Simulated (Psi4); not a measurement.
# Si2NH6Cl (SMILES N[SiH]([SiH3])Cl): HSE06/6-31G(d) (spherical functions)

What is the vertical singlet–triplet gap of Si2NH6Cl at HSE06/6-31G* (spherical functions)? 

Program for the calculation: Psi4 1.11.

3 further runs of the same task are left out: 1 that didn't finish, 2 set aside as unsound or not needed.

### Step 1. The system as given

Si2NH6Cl has 10 atoms, charge 0, and is taken as a singlet. As SMILES, `N[SiH]([SiH3])Cl`. The coordinates come from a PBE0-D4/def2-TZVP relaxation. This is one conformer, not always the lowest.

Bond lengths: N1–Si2 1.706 Å, Si2–Si3 2.336 Å, Si2–Cl4 2.083 Å, N1–H5 1.008 Å, N1–H6 1.008 Å, Si2–H7 1.482 Å, Si3–H8 1.486 Å, Si3–H9 1.489 Å, Si3–H10 1.488 Å. Some angles: N1–Si2–Si3 109.4°, N1–Si2–Cl4 114.5°, Si3–Si2–Cl4 106.1°, N1–Si2–H7 107.1°, Si3–Si2–H7 114.7°, Cl4–Si2–H7 105.1°, Si2–N1–H5 120.5°, Si2–N1–H6 120.3°, Si2–Si3–H8 110.2°, Si2–Si3–H9 108.8°.

### Step 2. A single-point energy at HSE06/6-31G(d) (spherical functions)

Contents of clh6nsi2.json:

```json
{
 "schema_name": "qcschema_input",
 "schema_version": 1,
 "molecule": {
  "schema_name": "qcschema_molecule",
  "schema_version": 2,
  "symbols": ["N", "Si", "Si", "Cl", "H", "H", "H", "H", "H", "H"],
  "geometry": [-0.94561895, 3.09990673, -0.90064347, -0.16761871, 0.04610932, -1.5773544, 1.28123431, -1.94792969, 2.08550175, -3.15508674, -2.14635093, -2.90715467, -2.01595983, 3.50978833, 0.6196412, -1.2426839, 4.35071646, -2.30641074, 1.6801555, 0.11338357, -3.68156444, 1.64821913, -4.69143408, 1.61590481, -0.63513695, -1.61344817, 4.11865809, 3.70934341, -0.81749552, 2.93928001],
  "molecular_charge": 0,
  "molecular_multiplicity": 1,
  "fix_symmetry": "c1",
  "fix_com": true,
  "fix_orientation": true
 },
 "driver": "energy",
 "model": {
  "method": "hse06",
  "basis": "6-31G*"
 },
 "keywords": {
  "puream": true,
  "e_convergence": 1e-09,
  "d_convergence": 1e-08,
  "scf_type": "pk",
  "dft_radial_points": 99,
  "dft_spherical_points": 590,
  "scf_properties": ["DIPOLE", "MAYER_INDICES", "WIBERG_LOWDIN_INDICES"]
 }
}
```

Started as:

```
$ psi4 --qcschema clh6nsi2.json -n 1 --memory 1600MB
```

stdout, shortened:

```text
[...]
  Running in c1 symmetry.
[...]
  Nuclear repulsion =  274.285791812943842
[...]
  Multiplicity = 1
[...]
  Nalpha       = 29
  Nbeta        = 29
[...]
    Number of basis functions: 80
[...]
   @RKS iter   1: -1096.90659556518949   -1.71714e-01   8.84532e-03 DIIS/ADIIS
[...]
   @RKS iter  11: -1097.14537694730166   -8.41283e-12   8.80272e-09 DIIS
[...]
    Orbital Energies [Eh]
    ---------------------
    Doubly Occupied:
       1A   -101.666355     2A    -66.274847     3A    -66.224713
       4A    -14.375548     5A     -9.492459     6A     -7.222966
       7A     -7.217494     8A     -7.217284     9A     -5.348091
      10A     -5.309146    11A     -3.682989    12A     -3.680748
      13A     -3.679926    14A     -3.641656    15A     -3.641545
      16A     -3.641455    17A     -0.877201    18A     -0.817045
      19A     -0.567785    20A     -0.519030    21A     -0.504585
      22A     -0.418630    23A     -0.380999    24A     -0.351806
      25A     -0.348947    26A     -0.338986    27A     -0.312660
      28A     -0.281071    29A     -0.271457
[...]
  @RKS Final Energy: -1097.14537694730166
   => Energetics <=
    Nuclear Repulsion Energy =            274.2857918129438417
    One-Electron Energy =               -2063.0143313773905902
    Two-Electron Energy =                 752.1293772578200105
    DFT Exchange-Correlation Energy =     -60.5462146406750392
    Empirical Dispersion Energy =           0.0000000000000000
    VV10 Nonlocal Energy =                  0.0000000000000000
    Total Energy =                      -1097.1453769473016564
[...]
 Multipole Moments:
 ------------------------------------------------------------------------------------
     Multipole            Electronic (a.u.)      Nuclear  (a.u.)        Total (a.u.)
 ------------------------------------------------------------------------------------
 L = 1.  Multiply by 2.5417464519 to convert [e a0] to [Debye]
 Dipole X            :         41.6849367          -41.5212515            0.1636852
 Dipole Y            :         41.4268359          -40.5625933            0.8642426
 Dipole Z            :         45.5904092          -45.3065619            0.2838473
 Magnitude           :                                                    0.9242713
[...]
```

The result, in JSON:

```text
{
 "driver": "energy",
 "model": {
  "method": "hse06",
  "basis": "6-31G*"
 },
 "success": true,
 "return_result": -1097.1453769473017,
 "properties": {
  "calcinfo_nbasis": 80,
  "calcinfo_nmo": 80,
  "calcinfo_nalpha": 29,
  "calcinfo_nbeta": 29,
  "calcinfo_natom": 10,
  "nuclear_repulsion_energy": 274.28579181294384,
  "return_energy": -1097.1453769473017,
  "scf_one_electron_energy": -2063.0143313773906,
  "scf_two_electron_energy": 752.12937725782,
  "scf_xc_energy": -60.54621464067504,
  "scf_dipole_moment": [0.16368524706222587, 0.8642425860337539, 0.2838473291256136],
  "scf_total_energy": -1097.1453769473017,
  "scf_iterations": 11
 }
}
```

Run time: 50 s. Hardware: 1 thread of Intel Xeon Platinum 8375C at 2.90GHz (Ice Lake), shared host; peak memory 0.85 GiB.

### Step 3. The triplet: energy and forces at UHSE06/6-31G(d) (spherical functions)

Contents of calc.py:

```python
import psi4

psi4.set_memory('1600 MB')
psi4.set_num_threads(1)
psi4.set_output_file('run.log', False)

m = psi4.geometry("""
0 3
N     -0.500400     1.640400    -0.476600
Si    -0.088700     0.024400    -0.834700
Si     0.678000    -1.030800     1.103600
Cl    -1.669600    -1.135800    -1.538400
H     -1.066800     1.857300     0.327900
H     -0.657600     2.302300    -1.220500
H      0.889100     0.060000    -1.948200
H      0.872200    -2.482600     0.855100
H     -0.336100    -0.853800     2.179500
H      1.962900    -0.432600     1.555400
units angstrom
symmetry c1
""")

psi4.set_options({
    'basis': '6-31G*',
    'reference': 'uks',
    'puream': True,
    'e_convergence': 1e-09,
    'd_convergence': 1e-08,
    'scf_type': 'pk',
    'dft_radial_points': 99,
    'dft_spherical_points': 590,
    'maxiter': 100,
})

e_tot, wfn = psi4.gradient('hse06', molecule=m, return_wfn=True)
psi4.oeprop(wfn, 'MULLIKEN_CHARGES', 'QUADRUPOLE', 'DIPOLE', title='HSE06')
print('gradient / Eh bohr^-1')
print(e_tot.np.round(6))
print(f'energy = {wfn.energy():.10f} Eh')
```

Started as:

```
$ python calc.py
```

run.log, shortened:

```text
[...]
  Running in c1 symmetry.
[...]
  Nuclear repulsion =  274.285791659090762
[...]
  Multiplicity = 3
[...]
  Nalpha       = 30
  Nbeta        = 28
[...]
    Number of basis functions: 80
[...]
   @UKS iter   1: -1096.59759586890664    1.37285e-01   9.62168e-03 ADIIS/DIIS
[...]
   @UKS iter  22: -1096.91910823005696    5.68434e-12   2.05136e-09 DIIS
[...]
   @S^2 Observed:                2.006255511E+00
[...]
  @UKS Final Energy: -1096.91910823005696
   => Energetics <=
    Nuclear Repulsion Energy =            274.2857916590907621
    One-Electron Energy =               -2061.6290574247418590
    Two-Electron Energy =                 750.9108105332917376
    DFT Exchange-Correlation Energy =     -60.4866529976978455
    Empirical Dispersion Energy =           0.0000000000000000
    VV10 Nonlocal Energy =                  0.0000000000000000
    Total Energy =                      -1096.9191082300569633
[...]
  -Total Gradient:
     Atom            X                  Y                   Z
    ------   -----------------  -----------------  -----------------
       1        0.008370595402    -0.009939915234    -0.006146099281
       2       -0.012916630381     0.022915980341     0.009778079439
       3       -0.003394921693    -0.003961659219     0.000086019950
       4        0.000121272406     0.006158725114    -0.004912768101
       5        0.007135626961     0.002450459276    -0.008963022474
       6       -0.012435036512    -0.018511924056     0.013673660816
       7        0.003237818562    -0.007949463864     0.007533108397
       8        0.005761217880     0.008036610398    -0.001038074410
       9        0.003305383084     0.007375309469    -0.013176649321
      10        0.000810242172    -0.006558084686     0.003160817161
[...]
  Mulliken Charges: (a.u.)
   Center  Symbol    Alpha    Beta     Spin     Total
       1     N     3.99269  3.70864  0.28406 -0.70133
       2    SI     7.26822  6.52886  0.73936  0.20292
       3    SI     7.22261  6.70163  0.52098  0.07575
       4    CL     8.66328  8.50838  0.15490 -0.17166
       5     H     0.32153  0.31063  0.01090  0.36784
       6     H     0.35876  0.29569  0.06307  0.34555
       7     H     0.53133  0.47836  0.05297 -0.00969
       8     H     0.54683  0.48374  0.06309 -0.03057
       9     H     0.58592  0.46937  0.11655 -0.05528
      10     H     0.50883  0.51470 -0.00587 -0.02353
[...]
```

Standard output:

```text
gradient / Eh bohr^-1
[[ 8.3710e-03 -9.9400e-03 -6.1460e-03]
 [-1.2917e-02  2.2916e-02  9.7780e-03]
 [-3.3950e-03 -3.9620e-03  8.6000e-05]
 [ 1.2100e-04  6.1590e-03 -4.9130e-03]
 [ 7.1360e-03  2.4500e-03 -8.9630e-03]
 [-1.2435e-02 -1.8512e-02  1.3674e-02]
 [ 3.2380e-03 -7.9490e-03  7.5330e-03]
 [ 5.7610e-03  8.0370e-03 -1.0380e-03]
 [ 3.3050e-03  7.3750e-03 -1.3177e-02]
 [ 8.1000e-04 -6.5580e-03  3.1610e-03]]
energy = -1096.9191082301 Eh
```

Run time: 2.2 min. Hardware: 1 thread of Intel Xeon Platinum 8375C at 2.90GHz (Ice Lake), shared host; peak memory 0.85 GiB.

### Step 4. Summary of results

At HSE06/6-31G* (spherical functions):

| quantity | value |
| --- | --- |
| singlet: total energy | -1097.14538 Eh |
| singlet: dipole moment | 2.35 D |
| singlet: HOMO energy | -7.39 eV |
| singlet: LUMO energy | -0.20 eV |
| singlet: HOMO–LUMO gap | 7.19 eV |
| triplet: total energy | -1096.91911 Eh |
| triplet: dipole moment | 2.40 D |
| triplet: HOMO energy (highest over α and β) | -1.55 eV |
| triplet: ⟨S²⟩ | 2.006 |
| triplet: largest force on an atom | 1.443 eV/Å |
| vertical energy of the triplet above the singlet | 6.157 eV |

At this shape the triplet lies 6.16 eV (142 kcal/mol) above the singlet. Mulliken charges (triplet) run from -0.70 on N1 to +0.37 on H5; they depend strongly on the basis.
